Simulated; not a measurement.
# SrH4Pb: one candidate structure, part 3 of 3

Where does SrH4Pb go from the start given, zircon type (I4_1/amd, No. 141)?

DFT r2SCAN, scalar-relativistic, plane waves, PAW.

### 4 Full relaxation

Input file input.yaml:

```yaml
crystal:
  lattice:
    - [-3.7670501302, 3.7670501302, 4.0019770139]
    - [3.7670501302, -3.7670501302, 4.0019770139]
    - [3.7670501302, 3.7670501302, -4.0019770139]
  atoms:
    - { symbol: Sr, position: [0.75, 0.25, 0.5] }
    - { symbol: Sr, position: [0.0, 0.0, 0.0] }
    - { symbol: H, position: [0.1048626109, 0.280775353, 0.8240872578] }
    - { symbol: H, position: [0.030775353, 0.7066880952, 0.6759127422] }
    - { symbol: H, position: [0.4566880952, 0.280775353, 0.1759127422] }
    - { symbol: H, position: [0.030775353, 0.3548626109, 0.3240872578] }
    - { symbol: H, position: [0.6451373891, 0.969224647, 0.6759127422] }
    - { symbol: H, position: [0.719224647, 0.8951373891, 0.1759127422] }
    - { symbol: H, position: [0.2933119048, 0.969224647, 0.3240872578] }
    - { symbol: H, position: [0.719224647, 0.5433119048, 0.8240872578] }
    - { symbol: Pb, position: [0.25, 0.75, 0.5] }
    - { symbol: Pb, position: [0.5, 0.5, 0.0] }
basis:
  ecutwfc: 500
kpoints:
  mp_grid: { grid: [8, 8, 8] }
hamiltonian:
  xc: r2scan
scf:
  occupations: { method: gaussian, width: 0.02 }
output:
  forces: true
  stress: true
  eigenvalues: true
relax:
  adjacent_minimum: "off"
  f_tol: 0.01
  max_steps: 80
  cell: { stress_tol: 0.05 }
```

The run is started by

```bash
$ dft run input.yaml --threads 1 --pin off --max-ram 2560MiB --backend cpu --events-out ev --progress --plain --runs-dir out
```

Log:

```text
Warning: RAYON_NUM_THREADS=1 ignored (pool sized by the plan → 1); use --threads N
Engine: dft, aarch64-unknown-linux-gnu
Pseudopotentials: kind: paw
Pseudopotential: Sr, paw, valence charge 10, recommended cutoff 500 eV (meta_gga), Sr.paw
Pseudopotential: H, paw, valence charge 1, recommended cutoff 500 eV (meta_gga), H.paw
Pseudopotential: Pb, paw, valence charge 14, recommended cutoff 500 eV (meta_gga), Pb.paw
Functional definition: r2SCAN
  parameter k0 = 0.174
  parameter k1 = 0.065
  parameter a1 = 4.9479
  exchange = r2scan_x(k0 = k0, k1 = k1, a1 = a1)
  correlation = r2scan_c
Crystal: 12 atoms, lattice volume = 227.163 Å³
Basis set: ecut = 500 eV, 5755 PW (Γ), exchange–correlation on 200×200×200 points (64 copies of the dense FFT grid, shifted against one another)
Bands: 40, of which v1, the nominal top of the filled ones, is band 28 counted from 1 (27 counted from 0)
Symmetry: 16 space group operations
Space group: I41/amd (ITA 141), of the structure as read, at distance tolerance 6.1e-5 Å
k-points: 59 of 512
Non-local potential: Sr, projectors of the file, l = 0: 3, l = 1: 2, l = 2: 2
Non-local potential: H, projectors of the file, l = 0: 2, l = 1: 1
Non-local potential: Pb, projectors of the file, l = 0: 2, l = 1: 2, l = 2: 2, l = 3: 2
PAW form: soft (Blöchl's): semilocal exchange-correlation on the pseudo side does not see the compensation charge
PAW frozen core: Sr, regenerated for the run's functional (the file was generated under x = pbe(κ = 0.804, μ = 0.2195149727645171), c = pbe(β = 0.06672455060314922))
PAW frozen core: Pb, regenerated for the run's functional (the file was generated under x = pbe(κ = 0.804, μ = 0.2195149727645171), c = pbe(β = 0.06672455060314922))
PAW one-centre angular grid: Sr, 302 points (default); XC on 160 Gauss nodes
PAW one-centre angular grid: H, 302 points (default); XC on 160 Gauss nodes
PAW one-centre angular grid: Pb, 590 points (default); XC on 160 Gauss nodes
Initial density: superposition of atomic densities (neutral atoms: chi_scale 0, normalization atom), corrected by the library's trained network
Initial wavefunctions: pseudopotential atomic-orbital guess
Functional: x = r2scan, c = r2scan; τ floored in thin density (d = 2e-4 eV/Å³)
SCF iter   1: F=—  HF=-31078.995410 eV  |F-HF|=—  |Δ(HF+E_count)|=         —  Δρ=6.13e-3  dr2=1.30e-1  dr2_τ=2.31e-2  ethr=1.77e-3  ⟨swp⟩=9.3  Hψ=14554  notcnv=0  defer=47
preconditioner: auto → Resta (q_TF=auto, 2.160 Å⁻¹)  ε∞=2.2  [insulator: Δε(μ)=0.544 eV  Ē_g=16.080 eV  σ=0.020 eV  W_gap=1.00  n_scr=42 (ndim 8)  ℏωp=17.8 eV  f_vac=0.014  D(μ)=0.00/eV (n_scr^D=0)  ε∞_Penn≈2.2]
SCF iter   2: F=—  HF=-31079.039116 eV  |F-HF|=—  |Δ(HF+E_count)|=   4.37e-2  Δρ=2.78e-3  dr2=2.48e-2  dr2_τ=4.07e-4  ethr=2.33e-4  ⟨swp⟩=3.1  Hψ=4094  notcnv=0  defer=380
SCF iter   3: F=—  HF=-31079.041102 eV  |F-HF|=—  |Δ(HF+E_count)|=   1.99e-3  Δρ=5.99e-4  dr2=7.25e-4  dr2_τ=3.22e-5  ethr=4.42e-5  ⟨swp⟩=2.7  Hψ=3003  notcnv=0  defer=380
SCF iter   4: F=—  HF=-31079.041806 eV  |F-HF|=—  |Δ(HF+E_count)|=   7.04e-4  Δρ=1.84e-4  dr2=1.44e-4  dr2_τ=3.14e-6  ethr=1.29e-6  ⟨swp⟩=2.8  Hψ=3847  notcnv=0  defer=380
SCF iter   5: F=—  HF=-31079.041832 eV  |F-HF|=—  |Δ(HF+E_count)|=   2.60e-5  Δρ=3.53e-5  dr2=3.67e-6  dr2_τ=3.79e-7  ethr=2.57e-7  ⟨swp⟩=2.0  Hψ=2570  notcnv=0  defer=380
SCF iter   6: F=—  HF=-31079.041757 eV  |F-HF|=—  |Δ(HF+E_count)|=   7.49e-5  Δρ=1.12e-5  dr2=2.19e-7  dr2_τ=1.79e-8  ethr=6.56e-9  ⟨swp⟩=2.0  Hψ=3540  notcnv=0  defer=380
SCF iter   7: F=-31079.041757 eV  HF=-31079.041757 eV  |F-HF|=5.41e-9  |Δ(HF+E_count)|=   1.94e-7  Δρ=3.08e-6  dr2=2.13e-8  dr2_τ=1.95e-9  ethr=1.79e-10  ⟨swp⟩=13.6  Hψ=14571  notcnv=0
SCF 1 converged in 7 iterations: F = -31079.041757 eV  dr2 = 2.13e-8
relax step   1: F+E_penalty+E_count = -31079.04175741 eV  Δ(F+E_penalty+E_count) = +0.000e0 eV  max|allowed force component| = 9.743e-3 eV/Å  Δτ_max = 0.0000 Å  P = +0.117 GPa  Ω = 227.163 Å³  (7 SCF iters, dr2 threshold 1.00e-7 eV, accepted)
Crystal: 12 atoms, lattice volume = 228.398 Å³
Basis set: ecut = 500 eV, 5779 PW (Γ), exchange–correlation on 200×200×200 points (64 copies of the dense FFT grid, shifted against one another)
Initial density: handed on by an earlier stage of this run
Initial wavefunctions: those handed on with the density
iter 1 solved again at ethr=1.19e-6 eV; its pass at ethr=3.10e-3 eV (dr2=6.67e-4 eV) is discarded
SCF iter   1: F=—  HF=-31079.038933 eV  |F-HF|=—  |Δ(HF+E_count)|=         —  Δρ=4.55e-4  dr2=4.36e-4  dr2_τ=1.24e-3  ethr=1.19e-6  ⟨swp⟩=3.9  Hψ=12933  notcnv=0  defer=2
preconditioner: auto → Resta (q_TF=auto, 2.158 Å⁻¹)  ε∞=2.2  [insulator: Δε(μ)=0.531 eV  Ē_g=16.071 eV  σ=0.020 eV  W_gap=1.00  n_scr=42 (ndim 8)  ℏωp=17.7 eV  f_vac=0.019  D(μ)=0.00/eV (n_scr^D=0)  ε∞_Penn≈2.2]
SCF iter   2: F=—  HF=-31079.041902 eV  |F-HF|=—  |Δ(HF+E_count)|=   2.97e-3  Δρ=2.57e-4  dr2=1.71e-4  dr2_τ=2.57e-6  ethr=7.78e-7  ⟨swp⟩=2.0  Hψ=4719  notcnv=0
SCF iter   3: F=—  HF=-31079.041832 eV  |F-HF|=—  |Δ(HF+E_count)|=   6.92e-5  Δρ=8.56e-5  dr2=2.70e-5  dr2_τ=1.72e-6  ethr=3.06e-7  ⟨swp⟩=2.0  Hψ=2820  notcnv=0
SCF iter   4: F=—  HF=-31079.041831 eV  |F-HF|=—  |Δ(HF+E_count)|=   1.31e-6  Δρ=3.29e-5  dr2=3.10e-6  dr2_τ=1.16e-7  ethr=4.82e-8  ⟨swp⟩=2.0  Hψ=2478  notcnv=0
SCF iter   5: F=-31079.041832 eV  HF=-31079.041832 eV  |F-HF|=3.53e-8  |Δ(HF+E_count)|=   1.12e-6  Δρ=8.26e-6  dr2=1.55e-7  dr2_τ=5.44e-9  ethr=4.37e-10  ⟨swp⟩=7.0  Hψ=12776  notcnv=0
SCF 2 converged in 5 iterations: F = -31079.041832 eV  dr2 = 1.55e-7
relax step   2: F+E_penalty+E_count = -31079.04183232 eV  Δ(F+E_penalty+E_count) = -7.492e-5 eV  max|allowed force component| = 1.664e-2 eV/Å  Δτ_max = 0.0051 Å  P = -0.157 GPa  Ω = 228.398 Å³  energy of the carried Pulay correction = -1.356e-4 eV  (5 SCF iters, dr2 threshold 2.45e-7 eV, accepted)
Crystal: 12 atoms, lattice volume = 227.603 Å³
iter 1 solved again at ethr=2.27e-7 eV; its pass at ethr=3.10e-3 eV (dr2=1.27e-4 eV) is discarded
SCF iter   1: F=—  HF=-31079.041905 eV  |F-HF|=—  |Δ(HF+E_count)|=         —  Δρ=2.51e-4  dr2=1.35e-4  dr2_τ=2.75e-4  ethr=2.27e-7  ⟨swp⟩=3.6  Hψ=11376  notcnv=0  defer=2
preconditioner: auto → Resta (q_TF=auto, 2.160 Å⁻¹)  ε∞=2.2  [insulator: Δε(μ)=0.517 eV  Ē_g=16.079 eV  σ=0.020 eV  W_gap=1.00  n_scr=42 (ndim 8)  ℏωp=17.7 eV  f_vac=0.016  D(μ)=0.00/eV (n_scr^D=0)  ε∞_Penn≈2.2]
SCF iter   2: F=—  HF=-31079.042655 eV  |F-HF|=—  |Δ(HF+E_count)|=   7.50e-4  Δρ=1.42e-4  dr2=5.25e-5  dr2_τ=6.57e-7  ethr=2.27e-7  ⟨swp⟩=2.0  Hψ=4190  notcnv=0
SCF iter   3: F=—  HF=-31079.042654 eV  |F-HF|=—  |Δ(HF+E_count)|=   1.31e-6  Δρ=5.27e-5  dr2=1.08e-5  dr2_τ=6.64e-7  ethr=9.38e-8  ⟨swp⟩=2.0  Hψ=2880  notcnv=0
SCF iter   4: F=—  HF=-31079.042652 eV  |F-HF|=—  |Δ(HF+E_count)|=   1.49e-6  Δρ=2.06e-5  dr2=1.36e-6  dr2_τ=5.03e-8  ethr=1.93e-8  ⟨swp⟩=2.0  Hψ=2476  notcnv=0
SCF iter   5: F=-31079.042653 eV  HF=-31079.042653 eV  |F-HF|=1.17e-8  |Δ(HF+E_count)|=   1.17e-7  Δρ=3.30e-6  dr2=2.26e-8  dr2_τ=1.71e-9  ethr=3.01e-10  ⟨swp⟩=8.0  Hψ=13000  notcnv=0
SCF 3 converged in 5 iterations: F = -31079.042653 eV  dr2 = 2.26e-8
relax step   3: F+E_penalty+E_count = -31079.04265253 eV  Δ(F+E_penalty+E_count) = -8.202e-4 eV  max|allowed force component| = 1.725e-3 eV/Å  Δτ_max = 0.0030 Å  P = -0.016 GPa  Ω = 227.603 Å³  energy of the carried Pulay correction = -4.943e-5 eV  (5 SCF iters, dr2 threshold 1.68e-7 eV, accepted)
Initial wavefunctions: pseudopotential atomic-orbital guess (no wavefunctions were taken with the density)
iter 1 solved again at ethr=3.29e-7 eV; its pass at ethr=3.10e-3 eV (dr2=1.84e-4 eV) is discarded
SCF iter   1: F=—  HF=-31079.042781 eV  |F-HF|=—  |Δ(HF+E_count)|=         —  Δρ=2.49e-5  dr2=4.75e-8  dr2_τ=1.71e-8  ethr=3.29e-7  ⟨swp⟩=4.5  Hψ=22390  notcnv=0
eigensolver tolerance schedule: the retry pair's looser diagonalisation over-reported the residual by 3881.66 of it (diagonalisation noise at 0.70 of the residual, at the tolerance the schedule requests for it); recorded, not acted on — ethr = c·dr2/N_el stays at c = 1.0e-1
preconditioner: auto → Resta (q_TF=auto, 2.160 Å⁻¹)  ε∞=2.2  [insulator: Δε(μ)=0.515 eV  Ē_g=16.078 eV  σ=0.020 eV  W_gap=1.00  n_scr=42 (ndim 8)  ℏωp=17.7 eV  f_vac=0.017  D(μ)=0.00/eV (n_scr^D=0)  ε∞_Penn≈2.2]
SCF iter   2: F=—  HF=-31079.042705 eV  |F-HF|=—  |Δ(HF+E_count)|=   7.66e-5  Δρ=1.26e-5  dr2=1.35e-8  dr2_τ=1.10e-7  ethr=8.47e-11  ⟨swp⟩=3.8  Hψ=5527  notcnv=0
SCF iter   3: F=—  HF=-31079.042704 eV  |F-HF|=—  |Δ(HF+E_count)|=   5.25e-7  Δρ=8.34e-7  dr2=1.18e-9  dr2_τ=3.07e-10  ethr=2.41e-11  ⟨swp⟩=2.0  Hψ=3725  notcnv=0
SCF iter   4: F=—  HF=-31079.042704 eV  |F-HF|=—  |Δ(HF+E_count)|=  2.15e-10  Δρ=4.24e-7  dr2=1.49e-10  dr2_τ=9.55e-11  ethr=2.11e-12  ⟨swp⟩=2.9  Hψ=3874  notcnv=0
SCF iter   5: F=-31079.042704 eV  HF=-31079.042704 eV  |F-HF|=3.64e-12  |Δ(HF+E_count)|=  4.33e-10  Δρ=4.81e-8  dr2=4.75e-12  dr2_τ=7.06e-13  ethr=1.00e-12  ⟨swp⟩=6.9  Hψ=9572  notcnv=0
SCF 4 converged in 5 iterations: F = -31079.042704 eV  dr2 = 4.75e-12
relax step   4: F+E_penalty+E_count = -31079.04270434 eV  Δ(F+E_penalty+E_count) = -5.182e-5 eV  max|allowed force component| = 1.705e-3 eV/Å  Δτ_max = 0.0000 Å  P = -0.016 GPa  Ω = 227.603 Å³  stress off target by 2.22e-2 GPa  SCF on the basis re-selected at this cell (its energy is not comparable with the rows above)  (5 SCF iters)
basis re-selected at this cell: Δ(F+E_penalty+E_count) = -5.182e-5 eV, ΔP = +0.000 GPa vs the last step (what re-selecting the basis moved, of the pressure what is left beyond the Pulay correction that the steps carried, after the strain that the cell walked since its last selection, with what the two solves' SCF thresholds leave and, on support functions, any second-order correction that the steps lacked; it is no measure of the basis error at this ecutwfc). This SCF's stress stands 2.22e-2 GPa from its target on what of the cell is left free (relax.cell.stress_tol is 5.00e-2 GPa) and its largest allowed force component is 1.71e-3 eV/Å (relax.f_tol is 1.00e-2 eV/Å): within both
SCF converged after 5 iterations
Free energy (F): -31079.042704 eV
Harris-Foulkes:  -31079.042704 eV  (|F-HF|=3.64e-12)
Internal energy: -31079.042704 eV  (E = F + TS)
E sigma→0 (E₀):  -31079.042704 eV
Fermi energy:    4.015180 eV
--- Per-component energies (eV) ---
  E_band       = -550.432205
  E_kinetic    = 1169.266571
  E_local      = -4438.985711  (includes V_loc(G=0)·N_el)
  E_nonlocal   = 1114.126579
  E_hartree    = 1535.313876
  E_xc         = -814.712852
  E_vxc        = -744.173473  (∫ρ·V_xc dr)
  E_paw        = -26297.173221  (= ΣΔE_a)
  E_vpaw       = -766.081773  (= ΣTr[D̂ρ^β])
  E_aug_tail   = -0.003114  (compensation charges beyond the density's cutoff)
  E_vtau       = 44.790989  (kinetic-family band-sum trace: ∫τ·v_τ [+ j·A + Jᵃ·Aᵃ] dr)
  E_ewald      = -3348.513764
  E_core_change = 1.638932  (= ΣΔE_core)
  E_smearing   = -0.000000  (= −TS)
  E_closure    = -0.000000  (closes the sum)
  Σ components = -31079.042704   (vs F -31079.042704, Δ=0.00e0)
--- Forces (eV/Å), atoms counted from 1 ---
  atom   1  Sr    -0.00000000     0.00000000     0.00000000
  atom   2  Sr     0.00000000     0.00000000     0.00000000
  atom   3  H      0.00000000     0.00170510     0.00068487
  atom   4  H     -0.00170510     0.00000000     0.00068487
  atom   5  H      0.00000000    -0.00170510     0.00068487
  atom   6  H      0.00170510     0.00000000     0.00068487
  atom   7  H      0.00000000    -0.00170510    -0.00068487
  atom   8  H     -0.00170510     0.00000000    -0.00068487
  atom   9  H     -0.00000000     0.00170510    -0.00068487
  atom  10  H      0.00170510     0.00000000    -0.00068487
  atom  11  Pb     0.00000000     0.00000000     0.00000000
  atom  12  Pb     0.00000000     0.00000000     0.00000000
  max |Σ_I F_I| component: 1.94e-17 eV/Å
--- Stress (GPa, compression-positive) ---
       -0.022199       0.000000       0.000000
        0.000000      -0.022199       0.000000
        0.000000      -0.000000      -0.003985
  P = ⅓ Tr σ = -0.0161 GPa (-0.161 kbar)
--- Band table (eV; the first three rows and the last of 59) ---
  k-point 0: bands = ["-31.8461", "-31.8343", "-13.4378", "-13.4158", "-13.4139", "-13.3996", "-13.3668", "-13.3668", "-13.3221", "-13.3221", "-13.2769", "-13.2681", "-13.2676", "-13.2676", "-13.2672", "-13.2387", "-13.1994", "-13.1994", "-5.3473", "-4.3185", "-0.0374", "0.1581", "1.4475", "1.4475", "1.5487", "1.5487", "1.7835", "3.4354", "4.2721", "4.2721", "6.2822", "7.0132", "8.4411", "8.4411", "8.6382", "9.0332", "9.5128", "9.8079", "9.8079", "10.0575"]
  k-point 1: bands = ["-31.8457", "-31.8347", "-13.4372", "-13.4171", "-13.4155", "-13.4003", "-13.3617", "-13.3613", "-13.3233", "-13.3210", "-13.2766", "-13.2732", "-13.2694", "-13.2683", "-13.2677", "-13.2332", "-13.2052", "-13.1998", "-5.3052", "-4.3554", "-0.0233", "0.1497", "1.1578", "1.3352", "1.4355", "1.5159", "2.2593", "3.4688", "4.3422", "4.3826", "6.5070", "7.1391", "8.1332", "8.1349", "8.7172", "8.7851", "9.5353", "9.7131", "9.7618", "10.0842"]
  k-point 2: bands = ["-31.8444", "-31.8360", "-13.4359", "-13.4235", "-13.4142", "-13.4021", "-13.3482", "-13.3477", "-13.3244", "-13.3183", "-13.2847", "-13.2764", "-13.2756", "-13.2692", "-13.2690", "-13.2224", "-13.2209", "-13.2004", "-5.1866", "-4.4609", "0.0131", "0.1313", "0.8097", "1.0741", "1.4001", "1.4385", "2.8311", "3.5429", "4.5724", "4.7090", "7.0942", "7.3604", "7.4171", "7.5419", "8.2396", "9.0996", "9.5635", "9.7745", "9.9034", "10.0817"]
  k-point 58: bands = ["-31.8402", "-31.8402", "-13.4217", "-13.4217", "-13.4076", "-13.4076", "-13.3677", "-13.3677", "-13.3159", "-13.3159", "-13.2801", "-13.2801", "-13.2782", "-13.2782", "-13.2531", "-13.2531", "-13.1930", "-13.1930", "-4.8060", "-4.8060", "-0.3411", "-0.3411", "0.7579", "0.7579", "2.0592", "2.0592", "3.0850", "3.0850", "5.1182", "5.1182", "7.8812", "7.8812", "8.1235", "8.1235", "8.1592", "8.1592", "8.9633", "8.9633", "9.4616", "9.4616"]
--- Relaxed structure (3 steps of the walk, 3 accepted, 1 SCFs on fresh bases) ---
  F+E_penalty+E_count = -31079.04270434 eV   max|allowed force component| = 1.705e-3 eV/Å   (the final SCF, on the basis selected at the relaxed cell)
  cell:  # Å, volume = 227.6033 Å³
    - [-3.762774733707485, 3.762774733707485, 4.018853595025133]
    - [3.762774733707485, -3.762774733707485, 4.018853595025133]
    - [3.762774733707485, 3.762774733707485, -4.018853595025133]
  atoms:
    - { symbol: Sr, position: [0.75, 0.24999999999999997, 0.49999999999999994] }
    - { symbol: Sr, position: [-8.430946420614879e-21, -3.6340800175835184e-21, 5.9960830037892365e-21] }
    - { symbol: H, position: [0.10499449528632418, 0.28058173696491906, 0.8244127583214051] }
    - { symbol: H, position: [0.030581736964919108, 0.7061689786435139, 0.6755872416785949] }
    - { symbol: H, position: [0.4561689786435139, 0.28058173696491906, 0.17558724167859482] }
    - { symbol: H, position: [0.03058173696491914, 0.35499449528632415, 0.32441275832140515] }
    - { symbol: H, position: [0.6450055047136756, 0.9694182630350807, 0.6755872416785949] }
    - { symbol: H, position: [0.7194182630350807, 0.8950055047136756, 0.17558724167859482] }
    - { symbol: H, position: [0.293831021356486, 0.9694182630350807, 0.32441275832140515] }
    - { symbol: H, position: [0.7194182630350809, 0.5438310213564861, 0.8244127583214051] }
    - { symbol: Pb, position: [0.24999999999999997, 0.75, 0.49999999999999994] }
    - { symbol: Pb, position: [0.5, 0.5, 5.996083003789433e-21] }
```

Run time: 3.5 min. Hardware: 1 thread of Arm Neoverse V2, shared host; peak memory 1.2 GiB.

Relaxation path:

```
step  E - E(step 1) (eV/cell)  largest force component (eV/Å)  pressure (GPa)  volume (Å³)
   1                   0.0000                          0.0097            0.12       227.16
   2                  -0.0001                          0.0166           -0.16       228.40
   3                  -0.0009                          0.0017           -0.02       227.60
   4                  -0.0009                          0.0017           -0.02       227.60
```

Step 1 is the start. Step 4 repeats the geometry before it on a plane-wave basis chosen anew for that cell, so its energy need not be comparable with the rows above.

Lengths and angles in the start's conventional setting:

|  | before | after | change |
| --- | --- | --- | --- |
| a (Å) | 7.534 | 7.526 | -0.1 % |
| b (Å) | 7.534 | 7.526 | -0.1 % |
| c (Å) | 8.004 | 8.038 | +0.4 % |
| volume (Å³/atom) | 18.93 | 18.97 | +0.2 % |
| shortest distance (Å) | 2.199 | 2.204 | +0.2 % |
| space group (0.01 Å) | I4_1/amd | I4_1/amd | same |

Forces and stress were held to the start's 16 operations: a distortion of lower symmetry was not tested.

### 5 The same system, input altered

Input file input.yaml:

```yaml
crystal:
  lattice:
    - [-3.7627747337, 3.7627747337, 4.018853595]
    - [3.7627747337, -3.7627747337, 4.018853595]
    - [3.7627747337, 3.7627747337, -4.018853595]
  atoms:
    - { symbol: Sr, position: [0.75, 0.25, 0.5] }
    - { symbol: Sr, position: [0.0, 0.0, 0.0] }
    - { symbol: H, position: [0.1049944953, 0.280581737, 0.8244127583] }
    - { symbol: H, position: [0.030581737, 0.7061689786, 0.6755872417] }
    - { symbol: H, position: [0.4561689786, 0.280581737, 0.1755872417] }
    - { symbol: H, position: [0.030581737, 0.3549944953, 0.3244127583] }
    - { symbol: H, position: [0.6450055047, 0.969418263, 0.6755872417] }
    - { symbol: H, position: [0.719418263, 0.8950055047, 0.1755872417] }
    - { symbol: H, position: [0.2938310214, 0.969418263, 0.3244127583] }
    - { symbol: H, position: [0.719418263, 0.5438310214, 0.8244127583] }
    - { symbol: Pb, position: [0.25, 0.75, 0.5] }
    - { symbol: Pb, position: [0.5, 0.5, 0.0] }
basis:
  ecutwfc: 500
kpoints:
  mp_grid: { grid: [8, 8, 8] }
hamiltonian:
  xc: r2scan
scf:
  occupations: { method: methfessel_paxton, width: 1.0 }
  max_iter: 80
output:
  forces: true
  eigenvalues: true
  stress: true
```

The run is started by

```bash
$ dft run input.yaml --threads 1 --pin off --max-ram 2560MiB --backend cpu --events-out ev --progress --plain --runs-dir out
```

Log (excerpt; [...] marks lines left out):

```text
Warning: RAYON_NUM_THREADS=1 ignored (pool sized by the plan → 1); use --threads N
band count auto-derived: 46 (N_el = 56.0; filled up to band 28; 40 by the electrons, moments and atoms)
[...]
[... 3 set-up lines as earlier in the session ...]
[...]
  atom   5  H     -0.00000000    -0.00691776     0.00152416
  atom   6  H      0.00691776     0.00000000     0.00152416
  atom   7  H      0.00000000    -0.00691776    -0.00152416
  atom   8  H     -0.00691776     0.00000000    -0.00152416
[...]
--- Stress (GPa, compression-positive) ---
       -0.155460       0.000000      -0.000000
        0.000000      -0.155460      -0.000000
        0.000000      -0.000000      -0.462666
  P = ⅓ Tr σ = -0.2579 GPa (-2.579 kbar)
--- Band table (eV; the first three rows and the last of 59) ---
[...]
```

It took 66 s on 1 thread of Arm Neoverse V2, shared host; peak memory 1.2 GiB.

### 6 Checking the result

The program finished normally. Convergence says nothing about whether the input makes sense.

The suspect setting: scf.occupations.method is methfessel_paxton; scf.occupations.width is 1.0. The width is far wider than usual, so occupations near the Fermi level are blurred and the entropy term grows.

The way back: set scf.occupations.method to gaussian and scf.occupations.width to 0.02.

```tsv
run	ending	energy change	pressure (GPa)	gap (eV)	force (eV/Å)	cycles	time
step 4	converged	0	0.0	0.51	0.00	-	3.5 min
altered	converged	+7.5 meV/atom (σ→0)	-0.3	0.52	0.01	7	66 s
```

Changing the smearing moves the energy by +7.5 meV/atom (σ→0 values).

### 7 Results

The summary covers parts 1 to 3. Changes of volume or cell count from the first structure of part 1.

Formation energies count from the elements, computed with the same settings in runs not shown here.

```
                          quantity                                                                      value
               cell (conventional)  a = 7.526 Å, b = 7.526 Å, c = 8.038 Å, α = 90.00°, β = 90.00°, γ = 90.00°
                       space group                                                         I4_1/amd (No. 141)
                            volume                                                              18.97 Å³/atom
                   gap on the mesh                                                                    0.51 eV
formation energy from the elements                                                             +0.038 eV/atom
```

In words: The space group stayed I4_1/amd, and from the first guess the volume went from 16.63 to 18.97 Å³/atom. The formation energy of +0.04 eV/atom is positive, so the elements lie lower than this structure; another structure of the compound can lie lower. Spin-orbit coupling is left out, which matters for the bands of Pb.

The gaps are Kohn-Sham values of a semilocal functional, not quasiparticle or optical gaps. Such gaps usually fall short of the measured ones; spin-orbit coupling, left out here, narrows gaps with Pb, so the two errors partly cancel.
